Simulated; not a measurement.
# HfGa2SeS2: from a guess to a relaxed structure

The task: take a trial cell of HfGa2SeS2 to zero force and stress.

Computed with an electronic-structure code (DFT PBE, scalar-relativistic, plane waves, PAW, unless a step's input says otherwise).

### Step 1. The structure to begin with

The structure is tetragonal, space group P4/mmm (No. 123). Conventional cell: a = 4.450 Å, b = 4.450 Å, c = 6.152 Å, α = 90.00°, β = 90.00°, γ = 90.00°. Around Hf (site symmetry 4/mmm) lie 2 Se at 3.08 Å and 8 Ga at 3.44 Å. Around Ga (site symmetry 4mm) lie 1 Ga at 2.76 Å and 4 S at 2.80 Å. Se (site symmetry 4/mmm) is surrounded by 4 S at 2.22 Å and 2 Hf at 3.08 Å. S (site symmetry mmm) is surrounded by 2 Se at 2.22 Å and 4 Ga at 2.80 Å.

Coordinates:

```cif
data_structure
_symmetry_space_group_name_H-M 'P4/mmm'
_symmetry_Int_Tables_number 123
_cell_length_a 4.4499
_cell_length_b 4.4499
_cell_length_c 6.1524
_cell_angle_alpha 90.000
_cell_angle_beta 90.000
_cell_angle_gamma 90.000
_cell_volume 121.83
loop_
_atom_site_label
_atom_site_type_symbol
_atom_site_symmetry_multiplicity
_atom_site_Wyckoff_symbol
_atom_site_fract_x
_atom_site_fract_y
_atom_site_fract_z
_atom_site_occupancy
Hf1 Hf 1 a 0.00000 0.00000 0.00000 1
Ga1 Ga 2 h 0.50000 0.50000 0.77530 1
Se1 Se 1 b 0.00000 0.00000 0.50000 1
S1 S 2 e 0.00000 0.50000 0.50000 1
```

The cell is invented: species swapped into a database cell of LaCr2Si2C (P4/mmm, No. 123), with Hf on the La sites, S on the Cr sites, Ga on the Si sites and Se on the C sites. Lengths come from tabulated atomic sizes and are only a guess.

### Step 2. The guess as it stands, on a coarse mesh

input.yaml reads:

```yaml
crystal:
  lattice:
    - [4.44990216, 0.0, 0.0]
    - [0.0, 4.44990216, 0.0]
    - [0.0, 0.0, 6.1523995]
  atoms:
    - { symbol: Hf, position: [0.0, 0.0, 0.0] }
    - { symbol: Ga, position: [0.5, 0.5, 0.77530301] }
    - { symbol: Ga, position: [0.5, 0.5, 0.22469699] }
    - { symbol: Se, position: [0.0, 0.0, 0.5] }
    - { symbol: S, position: [0.0, 0.5, 0.5] }
    - { symbol: S, position: [0.5, 0.0, 0.5] }
basis:
  ecutwfc: 420
kpoints:
  mp_grid: { grid: [4, 4, 4] }
hamiltonian:
  xc: pbe
scf:
  occupations: { method: gaussian, width: 0.1 }
  lower_state_search: "off"
output:
  forces: true
  stress: true
  eigenvalues: true
```

Launch:

```
dft run input.yaml --threads 1 --pin off --max-ram 2560MiB --backend cpu --events-out ev --progress --plain --runs-dir out
```

Output, cut to the lines that bear on the results:

```text
[...]
SCF converged after 10 iterations
Free energy (F): -30556.574489 eV
[...]
E sigma→0 (E₀):  -30556.563087 eV
Entropy (-TS):   -0.022804 eV (-3.801 meV/atom)
Fermi energy:    11.007007 eV
[...]
--- Forces (eV/Å), atoms counted from 1 ---
  atom   1  Hf     0.00000000     0.00000000     0.00000000
  atom   2  Ga     0.00000000     0.00000000     0.17931030
  atom   3  Ga     0.00000000     0.00000000    -0.17931030
  atom   4  Se     0.00000000     0.00000000     0.00000000
  atom   5  S      0.00000000     0.00000000     0.00000000
  atom   6  S     -0.00000000     0.00000000     0.00000000
[...]
--- Stress (GPa, compression-positive) ---
       15.165146       0.000000       0.000000
        0.000000      15.165146       0.000000
        0.000000       0.000000      -7.979082
  P = ⅓ Tr σ = 7.4504 GPa (74.504 kbar)
--- Band table (eV; the first three rows and the last of 18) ---
[...]
```

It took 2.9 s on 1 thread of AMD EPYC 9R45 (Zen 5), shared host; peak memory 0.51 GiB.

The probe gives pressure 7.5 GPa, largest force 0.18 eV/Å, gap on this mesh none (metal). A guess like this is first relaxed loosely on the coarse mesh.

[end of part 1 of 4]
